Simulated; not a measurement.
# Filling a Woods-Saxon well (radius 1.31 bohr*, depth 58.2 hartree*, edge 0.15 bohr*), 14 to 25 electrons, part 2 of 2

a radial solver, non-relativistic spin-polarised Kohn-Sham, exchange-only LDA, spherically averaged shells.

**9. N = 21**

Trying: add 1f up. Settings:

```ini
kind = woods-saxon
xc = LDAX
radius = 1.31  # bohr
depth = 58.2  # hartree
edge = 0.15  # bohr
z = 0  # e
electrons = 21
background = 0  # e
configuration = 1s2 1p6 1d10 2s2 1f(up 1, down 0)
```

The program writes no log. Results of the run, from its result record (rounded, main fields):

```text
status: converged
energy_total [hartree]: -760.765777
energy_kinetic [hartree]: 146.3659
energy_external [hartree]: -1126.939
energy_hartree [hartree]: 242.524
energy_xc [hartree]: -22.71702
energy_background [hartree]: 0.0
orbitals [level, occupation, hartree, mean radius in bohr]:
  - ["1s up", 1, -30.1435, 0.698172]
  - ["1p up", 3, -27.504, 0.796234]
  - ["1d up", 5, -23.9017, 0.867662]
  - ["2s up", 1, -21.186, 0.68142]
  - ["1f up", 1, -19.5402, 0.92608]
  - ["1s down", 1, -30.109, 0.697176]
  - ["1p down", 3, -27.4614, 0.79573]
  - ["1d down", 5, -23.8544, 0.867424]
  - ["2s down", 1, -21.159, 0.681807]
r2_mean [bohr^2]: 0.7212652
mag [bohr magneton]: 1
err: 1.1e-10
```

Trying: add 2p up. Changed: configuration = 1s2 1p6 1d10 2s2 2p(up 1, down 0).

Result:

```text
status: converged
energy_total [hartree]: -757.335402
energy_kinetic [hartree]: 147.5626
energy_external [hartree]: -1125.8
energy_hartree [hartree]: 243.5593
energy_xc [hartree]: -22.6576
energy_background [hartree]: 0.0
orbitals [level, occupation, hartree, mean radius in bohr]:
  - ["1s up", 1, -30.063, 0.701826]
  - ["1p up", 3, -27.4527, 0.798072]
  - ["1d up", 5, -23.8675, 0.868857]
  - ["2s up", 1, -21.0752, 0.682114]
  - ["2p up", 1, -16.0638, 0.785837]
  - ["1s down", 1, -30.0094, 0.703713]
  - ["1p down", 3, -27.4145, 0.798831]
  - ["1d down", 5, -23.8365, 0.868985]
  - ["2s down", 1, -20.9953, 0.680877]
r2_mean [bohr^2]: 0.7166694
mag [bohr magneton]: 1
err: 1.3e-10
```

| candidate | configuration | above the lowest (hartree*) |
| --- | --- | --- |
| add 1f up | 1s2 1p6 1d10 2s2 1f(up 1, down 0) | lowest |
| add 2p up | 1s2 1p6 1d10 2s2 2p(up 1, down 0) | 3.43 |

The series goes on from 1s2 1p6 1d10 2s2 1f(up 1, down 0).

From the same record, its empty bound levels (hartree) and its density (bohr, e/bohr³):

```text
empty: [["2p up", -16.133], ["1g up", -14.545], ["2d up", -10.708], ["1f down", -19.49], ["2p down", -16.103], ["1g down", -14.495], ["2d down", -10.675]]
r: [0.03397, 0.1193, 0.2047, 0.2901, 0.3754, 0.4608, 0.5461, 0.6315, 0.7169, 0.8022, 0.8876, 0.973, 1.058, 1.144, 1.229, 1.314, 1.4, 1.485, 1.571, 1.656]
n: [5.407, 5.159, 4.72, 4.249, 3.921, 3.859, 4.068, 4.401, 4.603, 4.422, 3.757, 2.742, 1.683, 0.847, 0.3531, 0.1224, 0.03578, 0.009411, 0.002254, 0.0005241]
```

**10. N = 22**

Trying: add 1f up. Settings:

```ini
kind = woods-saxon
xc = LDAX
radius = 1.31  # bohr
depth = 58.2  # hartree
edge = 0.15  # bohr
z = 0  # e
electrons = 22
background = 0  # e
configuration = 1s2 1p6 1d10 2s2 1f(up 2, down 0)
```

The program writes no log. Results of the run, from its result record (rounded, main fields):

```text
status: converged
energy_total [hartree]: -779.843747
energy_kinetic [hartree]: 157.3897
energy_external [hartree]: -1177.171
energy_hartree [hartree]: 263.9989
energy_xc [hartree]: -24.06091
energy_background [hartree]: 0.0
orbitals [level, occupation, hartree, mean radius in bohr]:
  - ["1s up", 1, -29.1463, 0.701351]
  - ["1p up", 3, -26.5316, 0.798882]
  - ["1d up", 5, -22.9535, 0.869993]
  - ["2s up", 1, -20.2192, 0.681994]
  - ["1f up", 2, -18.6156, 0.928204]
  - ["1s down", 1, -29.0794, 0.699442]
  - ["1p down", 3, -26.4493, 0.797929]
  - ["1d down", 5, -22.8623, 0.869554]
  - ["2s down", 1, -20.1675, 0.682741]
r2_mean [bohr^2]: 0.7327844
mag [bohr magneton]: 2
err: 1.7e-10
```

Trying: add 1f down. Changed: configuration = 1s2 1p6 1d10 2s2 1f(up 1, down 1).

Result:

```text
status: converged
energy_total [hartree]: -779.795915
energy_kinetic [hartree]: 157.3847
energy_external [hartree]: -1177.164
energy_hartree [hartree]: 263.9955
energy_xc [hartree]: -24.01252
energy_background [hartree]: 0.0
orbitals [level, occupation, hartree, mean radius in bohr]:
  - ["1s up", 1, -29.1141, 0.700434]
  - ["1p up", 3, -26.4919, 0.79843]
  - ["1d up", 5, -22.9096, 0.86979]
  - ["2s up", 1, -20.1946, 0.682352]
  - ["1f up", 1, -18.5696, 0.928152]
  - ["1s down", 1, -29.1141, 0.700434]
  - ["1p down", 3, -26.4919, 0.79843]
  - ["1d down", 5, -22.9096, 0.86979]
  - ["2s down", 1, -20.1946, 0.682352]
  - ["1f down", 1, -18.5696, 0.928152]
r2_mean [bohr^2]: 0.7328043
mag [bohr magneton]: 0
err: 1.2e-09
```

Trying: add 2p up. Changed: configuration = 1s2 1p6 1d10 2s2 1f(up 1, down 0) 2p(up 1, down 0).

Result:

```text
status: converged
energy_total [hartree]: -776.392201
energy_kinetic [hartree]: 158.5762
energy_external [hartree]: -1176.015
energy_hartree [hartree]: 265.0291
energy_xc [hartree]: -23.98216
energy_background [hartree]: 0.0
orbitals [level, occupation, hartree, mean radius in bohr]:
  - ["1s up", 1, -29.0674, 0.705048]
  - ["1p up", 3, -26.482, 0.800734]
  - ["1d up", 5, -22.921, 0.871182]
  - ["2s up", 1, -20.1088, 0.682634]
  - ["1f up", 1, -18.5952, 0.929061]
  - ["2p up", 1, -15.1186, 0.786995]
  - ["1s down", 1, -28.9805, 0.705998]
  - ["1p down", 3, -26.4028, 0.801035]
  - ["1d down", 5, -22.8447, 0.871116]
  - ["2s down", 1, -20.004, 0.681808]
r2_mean [bohr^2]: 0.7283933
mag [bohr magneton]: 2
err: 1.3e-10
```

Trying: move 1f up to 1f down: the same state as a run above.

| candidate | configuration | above the lowest (hartree*) |
| --- | --- | --- |
| add 1f up | 1s2 1p6 1d10 2s2 1f(up 2, down 0) | lowest |
| add 1f down | 1s2 1p6 1d10 2s2 1f(up 1, down 1) | 0.0478 |
| add 2p up | 1s2 1p6 1d10 2s2 1f(up 1, down 0) 2p(up 1, down 0) | 3.45 |
| move 1f up to 1f down | 1s2 1p6 1d10 2s2 1f(up 1, down 1) | 0.0478 |

The series goes on from 1s2 1p6 1d10 2s2 1f(up 2, down 0).

**11. N = 23**

Trying: add 1f up. Settings:

```ini
kind = woods-saxon
xc = LDAX
radius = 1.31  # bohr
depth = 58.2  # hartree
edge = 0.15  # bohr
z = 0  # e
electrons = 23
background = 0  # e
configuration = 1s2 1p6 1d10 2s2 1f(up 3, down 0)
```

The program writes no log. Results of the run, from its result record (rounded, main fields):

```text
status: converged
energy_total [hartree]: -797.996922
energy_kinetic [hartree]: 168.3313
energy_external [hartree]: -1227.254
energy_hartree [hartree]: 286.3709
energy_xc [hartree]: -25.44491
energy_background [hartree]: 0.0
orbitals [level, occupation, hartree, mean radius in bohr]:
  - ["1s up", 1, -28.1511, 0.704452]
  - ["1p up", 3, -25.5602, 0.801471]
  - ["1d up", 5, -22.0057, 0.872283]
  - ["2s up", 1, -19.2536, 0.682589]
  - ["1f up", 3, -17.6907, 0.9303]
  - ["1s down", 1, -28.0535, 0.701698]
  - ["1p down", 3, -25.4407, 0.800115]
  - ["1d down", 5, -21.8734, 0.871672]
  - ["2s down", 1, -19.1792, 0.68367]
r2_mean [bohr^2]: 0.7436141
mag [bohr magneton]: 3
err: 2.3e-10
```

Trying: add 1f down. Changed: configuration = 1s2 1p6 1d10 2s2 1f(up 2, down 1).

Result:

```text
status: converged
energy_total [hartree]: -797.904745
energy_kinetic [hartree]: 168.3216
energy_external [hartree]: -1227.239
energy_hartree [hartree]: 286.3642
energy_xc [hartree]: -25.35169
energy_background [hartree]: 0.0
orbitals [level, occupation, hartree, mean radius in bohr]:
  - ["1s up", 1, -28.1208, 0.703601]
  - ["1p up", 3, -25.5231, 0.801062]
  - ["1d up", 5, -21.9647, 0.872106]
  - ["2s up", 1, -19.2311, 0.682921]
  - ["1f up", 2, -17.6479, 0.930263]
  - ["1s down", 1, -28.0883, 0.702688]
  - ["1p down", 3, -25.4834, 0.800614]
  - ["1d down", 5, -21.9208, 0.871905]
  - ["2s down", 1, -19.2064, 0.68328]
  - ["1f down", 1, -17.6019, 0.930213]
r2_mean [bohr^2]: 0.7436501
mag [bohr magneton]: 1
err: 1.7e-10
```

Trying: add 2p up. Changed: configuration = 1s2 1p6 1d10 2s2 1f(up 2, down 0) 2p(up 1, down 0).

Result:

```text
status: converged
energy_total [hartree]: -794.525597
energy_kinetic [hartree]: 169.5078
energy_external [hartree]: -1226.081
energy_hartree [hartree]: 287.3955
energy_xc [hartree]: -25.34812
energy_background [hartree]: 0.0
orbitals [level, occupation, hartree, mean radius in bohr]:
  - ["1s up", 1, -28.0737, 0.708187]
  - ["1p up", 3, -25.5121, 0.803336]
  - ["1d up", 5, -21.9746, 0.873467]
  - ["2s up", 1, -19.1435, 0.683184]
  - ["1f up", 2, -17.6716, 0.93114]
  - ["2p up", 1, -14.1746, 0.788175]
  - ["1s down", 1, -27.9553, 0.708273]
  - ["1p down", 3, -25.3945, 0.803225]
  - ["1d down", 5, -21.8561, 0.873235]
  - ["2s down", 1, -19.0159, 0.682735]
r2_mean [bohr^2]: 0.7394112
mag [bohr magneton]: 3
err: 2.3e-10
```

Trying: move 1f up to 1f down: the same state as a run above.

| candidate | configuration | above the lowest (hartree*) |
| --- | --- | --- |
| add 1f up | 1s2 1p6 1d10 2s2 1f(up 3, down 0) | lowest |
| add 1f down | 1s2 1p6 1d10 2s2 1f(up 2, down 1) | 0.0922 |
| add 2p up | 1s2 1p6 1d10 2s2 1f(up 2, down 0) 2p(up 1, down 0) | 3.47 |
| move 1f up to 1f down | 1s2 1p6 1d10 2s2 1f(up 2, down 1) | 0.0922 |

The series goes on from 1s2 1p6 1d10 2s2 1f(up 3, down 0).

**12. 24 electrons**

Trying: add 1f up. Settings:

```ini
kind = woods-saxon
xc = LDAX
radius = 1.31  # bohr
depth = 58.2  # hartree
edge = 0.15  # bohr
z = 0  # e
electrons = 24
background = 0  # e
configuration = 1s2 1p6 1d10 2s2 1f(up 4, down 0)
```

The program writes no log. Results of the run, from its result record (rounded, main fields):

```text
status: converged
energy_total [hartree]: -815.22528
energy_kinetic [hartree]: 179.1917
energy_external [hartree]: -1277.186
energy_hartree [hartree]: 309.6349
energy_xc [hartree]: -26.86601
energy_background [hartree]: 0.0
orbitals [level, occupation, hartree, mean radius in bohr]:
  - ["1s up", 1, -27.1582, 0.707487]
  - ["1p up", 3, -24.5903, 0.804012]
  - ["1d up", 5, -21.0585, 0.874538]
  - ["2s up", 1, -18.2896, 0.683203]
  - ["1f up", 4, -16.766, 0.932372]
  - ["1s down", 1, -27.0313, 0.703943]
  - ["1p down", 3, -24.4355, 0.802288]
  - ["1d down", 5, -20.8877, 0.873777]
  - ["2s down", 1, -18.1939, 0.684596]
r2_mean [bohr^2]: 0.7538406
mag [bohr magneton]: 4
err: 3e-10
```

Trying: add 1f down. Changed: configuration = 1s2 1p6 1d10 2s2 1f(up 3, down 1).

Result:

```text
status: converged
energy_total [hartree]: -815.091685
energy_kinetic [hartree]: 179.1776
energy_external [hartree]: -1277.164
energy_hartree [hartree]: 309.6251
energy_xc [hartree]: -26.73093
energy_background [hartree]: 0.0
orbitals [level, occupation, hartree, mean radius in bohr]:
  - ["1s up", 1, -27.1294, 0.70669]
  - ["1p up", 3, -24.5553, 0.803637]
  - ["1d up", 5, -21.0201, 0.874382]
  - ["2s up", 1, -18.2687, 0.683511]
  - ["1f up", 3, -16.7259, 0.932346]
  - ["1s down", 1, -27.0663, 0.704932]
  - ["1p down", 3, -24.4782, 0.802785]
  - ["1d down", 5, -20.9351, 0.874009]
  - ["2s down", 1, -18.2212, 0.684204]
  - ["1f down", 1, -16.6371, 0.932263]
r2_mean [bohr^2]: 0.7538899
mag [bohr magneton]: 2
err: 2.3e-10
```

Trying: add 2p up. Changed: configuration = 1s2 1p6 1d10 2s2 1f(up 3, down 0) 2p(up 1, down 0).

Result:

```text
status: converged
energy_total [hartree]: -811.735397
energy_kinetic [hartree]: 180.3583
energy_external [hartree]: -1275.995
energy_hartree [hartree]: 310.6536
energy_xc [hartree]: -26.75227
energy_background [hartree]: 0.0
orbitals [level, occupation, hartree, mean radius in bohr]:
  - ["1s up", 1, -27.0821, 0.711254]
  - ["1p up", 3, -24.5435, 0.805888]
  - ["1d up", 5, -21.0287, 0.875718]
  - ["2s up", 1, -18.1798, 0.68376]
  - ["1f up", 3, -16.7481, 0.933198]
  - ["2p up", 1, -13.2319, 0.789373]
  - ["1s down", 1, -26.9338, 0.710536]
  - ["1p down", 3, -24.3898, 0.805403]
  - ["1d down", 5, -20.8706, 0.875341]
  - ["2s down", 1, -18.0308, 0.683659]
r2_mean [bohr^2]: 0.7498112
mag [bohr magneton]: 4
err: 2.9e-10
```

Trying: move 1f up to 1f down: the same state as a run above.

Trying: move 2s down to 1f up. Changed: configuration = 1s2 1p6 1d10 2s(up 1, down 0) 1f(up 5, down 0).

Result:

```text
status: converged
energy_total [hartree]: -813.767494
energy_kinetic [hartree]: 182.0476
energy_external [hartree]: -1276.605
energy_hartree [hartree]: 307.924
energy_xc [hartree]: -27.13374
energy_background [hartree]: 0.0
orbitals [level, occupation, hartree, mean radius in bohr]:
  - ["1s up", 1, -27.3467, 0.697901]
  - ["1p up", 3, -24.7025, 0.800183]
  - ["1d up", 5, -21.1355, 0.872691]
  - ["2s up", 1, -18.6041, 0.682259]
  - ["1f up", 5, -16.8243, 0.93136]
  - ["1s down", 1, -27.1147, 0.698472]
  - ["1p down", 3, -24.4755, 0.799063]
  - ["1d down", 5, -20.898, 0.871808]
r2_mean [bohr^2]: 0.762296
mag [bohr magneton]: 6
err: 3.6e-10
```

| candidate | configuration | above the lowest (hartree*) |
| --- | --- | --- |
| add 1f up | 1s2 1p6 1d10 2s2 1f(up 4, down 0) | lowest |
| add 1f down | 1s2 1p6 1d10 2s2 1f(up 3, down 1) | 0.134 |
| add 2p up | 1s2 1p6 1d10 2s2 1f(up 3, down 0) 2p(up 1, down 0) | 3.49 |
| move 1f up to 1f down | 1s2 1p6 1d10 2s2 1f(up 3, down 1) | 0.134 |
| move 2s down to 1f up | 1s2 1p6 1d10 2s(up 1, down 0) 1f(up 5, down 0) | 1.46 |

Lowest: 1s2 1p6 1d10 2s2 1f(up 4, down 0).

From the same record, its empty bound levels (hartree) and its density (bohr, e/bohr³):

```text
empty: [["2p up", -13.302], ["1g up", -11.839], ["2d up", -7.9469], ["1f down", -16.587], ["2p down", -13.195], ["1g down", -11.658], ["2d down", -7.8296]]
r: [0.03473, 0.122, 0.2093, 0.2965, 0.3838, 0.4711, 0.5583, 0.6456, 0.7329, 0.8202, 0.9074, 0.9947, 1.082, 1.169, 1.256, 1.344, 1.431, 1.518, 1.606, 1.693]
n: [5.265, 5.016, 4.578, 4.12, 3.833, 3.857, 4.202, 4.701, 5.042, 4.909, 4.174, 3.006, 1.792, 0.8732, 0.3473, 0.1132, 0.03208, 0.008185, 0.001924, 0.0004429]
```

**13. N = 25**

Trying: add 1f up. Settings:

```ini
kind = woods-saxon
xc = LDAX
radius = 1.31  # bohr
depth = 58.2  # hartree
edge = 0.15  # bohr
z = 0  # e
electrons = 25
background = 0  # e
configuration = 1s2 1p6 1d10 2s2 1f(up 5, down 0)
```

The program writes no log. Results of the run, from its result record (rounded, main fields):

```text
status: converged
energy_total [hartree]: -831.529192
energy_kinetic [hartree]: 189.9719
energy_external [hartree]: -1326.965
energy_hartree [hartree]: 333.786
energy_xc [hartree]: -28.32164
energy_background [hartree]: 0.0
orbitals [level, occupation, hartree, mean radius in bohr]:
  - ["1s up", 1, -26.1676, 0.710461]
  - ["1p up", 3, -23.622, 0.806508]
  - ["1d up", 5, -20.1124, 0.876762]
  - ["2s up", 1, -17.3273, 0.683834]
  - ["1f up", 5, -15.8419, 0.934424]
  - ["1s down", 1, -26.0127, 0.706177]
  - ["1p down", 3, -23.4337, 0.804448]
  - ["1d down", 5, -19.9052, 0.87587]
  - ["2s down", 1, -17.2118, 0.685519]
r2_mean [bohr^2]: 0.7635363
mag [bohr magneton]: 5
err: 3.8e-10
```

Trying: add 1f down. Changed: configuration = 1s2 1p6 1d10 2s2 1f(up 4, down 1).

Result:

```text
status: converged
energy_total [hartree]: -831.356681
energy_kinetic [hartree]: 189.9537
energy_external [hartree]: -1326.936
energy_hartree [hartree]: 333.7733
energy_xc [hartree]: -28.14724
energy_background [hartree]: 0.0
orbitals [level, occupation, hartree, mean radius in bohr]:
  - ["1s up", 1, -26.1402, 0.709711]
  - ["1p up", 3, -23.5888, 0.806162]
  - ["1d up", 5, -20.0761, 0.876623]
  - ["2s up", 1, -17.3079, 0.684121]
  - ["1f up", 4, -15.8041, 0.934406]
  - ["1s down", 1, -26.0478, 0.707165]
  - ["1p down", 3, -23.4765, 0.804944]
  - ["1d down", 5, -19.9525, 0.8761]
  - ["2s down", 1, -17.2391, 0.685126]
  - ["1f down", 1, -15.6752, 0.934303]
r2_mean [bohr^2]: 0.7635966
mag [bohr magneton]: 3
err: 2.9e-10
```

Trying: add 2p up. Changed: configuration = 1s2 1p6 1d10 2s2 1f(up 4, down 0) 2p(up 1, down 0).

Result:

```text
status: converged
energy_total [hartree]: -828.021837
energy_kinetic [hartree]: 191.1287
energy_external [hartree]: -1325.757
energy_hartree [hartree]: 334.7984
energy_xc [hartree]: -28.1919
energy_background [hartree]: 0.0
orbitals [level, occupation, hartree, mean radius in bohr]:
  - ["1s up", 1, -26.0928, 0.714258]
  - ["1p up", 3, -23.5763, 0.808395]
  - ["1d up", 5, -20.0838, 0.877939]
  - ["2s up", 1, -17.2178, 0.684359]
  - ["1f up", 4, -15.8249, 0.935238]
  - ["2p up", 1, -12.2907, 0.790587]
  - ["1s down", 1, -25.916, 0.712787]
  - ["1p down", 3, -23.3884, 0.807566]
  - ["1d down", 5, -19.8883, 0.877434]
  - ["2s down", 1, -17.0489, 0.684582]
r2_mean [bohr^2]: 0.7596675
mag [bohr magneton]: 5
err: 3.5e-10
```

Trying: move 1f up to 1f down: the same state as a run above.

Trying: move 2s down to 1f up. Changed: configuration = 1s2 1p6 1d10 2s(up 1, down 0) 1f(up 6, down 0).

Result:

```text
status: converged
energy_total [hartree]: -830.128502
energy_kinetic [hartree]: 192.8269
energy_external [hartree]: -1326.4
energy_hartree [hartree]: 332.0705
energy_xc [hartree]: -28.62605
energy_background [hartree]: 0.0
orbitals [level, occupation, hartree, mean radius in bohr]:
  - ["1s up", 1, -26.3531, 0.700837]
  - ["1p up", 3, -23.7317, 0.802664]
  - ["1d up", 5, -20.187, 0.874907]
  - ["2s up", 1, -17.6406, 0.682861]
  - ["1f up", 6, -15.8979, 0.933409]
  - ["1s down", 1, -26.0951, 0.700704]
  - ["1p down", 3, -23.473, 0.801228]
  - ["1d down", 5, -19.915, 0.873906]
r2_mean [bohr^2]: 0.7716499
mag [bohr magneton]: 7
err: 3.8e-10
```

| candidate | configuration | above the lowest (hartree*) |
| --- | --- | --- |
| add 1f up | 1s2 1p6 1d10 2s2 1f(up 5, down 0) | lowest |
| add 1f down | 1s2 1p6 1d10 2s2 1f(up 4, down 1) | 0.173 |
| add 2p up | 1s2 1p6 1d10 2s2 1f(up 4, down 0) 2p(up 1, down 0) | 3.51 |
| move 1f up to 1f down | 1s2 1p6 1d10 2s2 1f(up 4, down 1) | 0.173 |
| move 2s down to 1f up | 1s2 1p6 1d10 2s(up 1, down 0) 1f(up 6, down 0) | 1.40 |

Lowest: 1s2 1p6 1d10 2s2 1f(up 5, down 0).

**14. Trends over these counts**

| N | configuration | unpaired | chemical potential (hartree*) | addition energy (hartree*) | rms radius (bohr*) |
| --- | --- | --- | --- | --- | --- |
| 14 | 1s2 1p6 1d(up 5, down 1) | 4 | -31.30 | 0.969 | 0.814 |
| 15 | 1s2 1p6 1d(up 5, down 2) | 3 | -30.33 | 0.976 | 0.821 |
| 16 | 1s2 1p6 1d(up 5, down 3) | 2 | -29.36 | 0.980 | 0.828 |
| 17 | 1s2 1p6 1d(up 5, down 4) | 1 | -28.38 | 0.981 | 0.834 |
| 18 | 1s2 1p6 1d10 | 0 | -27.40 | 3.39 | 0.839 |
| 19 | 1s2 1p6 1d10 2s(up 1, down 0) | 1 | -24.01 | 1.30 | 0.841 |
| 20 | 1s2 1p6 1d10 2s2 | 0 | -22.71 | 2.71 | 0.842 |
| 21 | 1s2 1p6 1d10 2s2 1f(up 1, down 0) | 1 | -20.00 | 0.924 | 0.849 |
| 22 | 1s2 1p6 1d10 2s2 1f(up 2, down 0) | 2 | -19.08 | 0.925 | 0.856 |
| 23 | 1s2 1p6 1d10 2s2 1f(up 3, down 0) | 3 | -18.15 | 0.925 | 0.862 |
| 24 | 1s2 1p6 1d10 2s2 1f(up 4, down 0) | 4 | -17.23 | 0.924 | 0.868 |
| 25 | 1s2 1p6 1d10 2s2 1f(up 5, down 0) | 5 | -16.30 | - | 0.874 |

Chemical potential E(N) - E(N-1); addition energy E(N+1) + E(N-1) - 2E(N).

Density of N = 25:

r (bohr*), 1000 × density and a bar:
```
     0.03    5220.00 ##############################
     0.17    4766.80 ###########################
     0.30    4080.70 #######################
     0.43    3787.00 ######################
     0.56    4249.10 ########################
     0.69    5040.80 #############################
     0.83    5073.30 #############################
     0.96    3735.60 #####################
     1.09    1826.90 ##########
     1.22     560.90 ###
     1.35     111.98 #
     1.48      15.81 
     1.62       1.85 
     1.75       0.20
```

**15. What came out**

This closing draws on all 2 parts.

| quantity | value |
| --- | --- |
| closed shells at N | 18 and 20 |
| largest addition energy | 3.39 hartree* at N = 18 (of N = 14 to 24) |
| most unpaired electrons | 5 at N = 25 |
| polarisability at N = 18 | 0.4712 bohr*³ |
| configuration at N = 25 | 1s2 1p6 1d10 2s2 1f(up 5, down 0) |

In words: All occupied shells are full at N = 18 and 20; the largest second difference falls on N = 18. Among the lowest states kept at each count, up to 5 electrons are unpaired (N = 25), since exchange favours parallel spins. Spherical averaging forbids deformation, and the greedy search can miss a lower configuration.
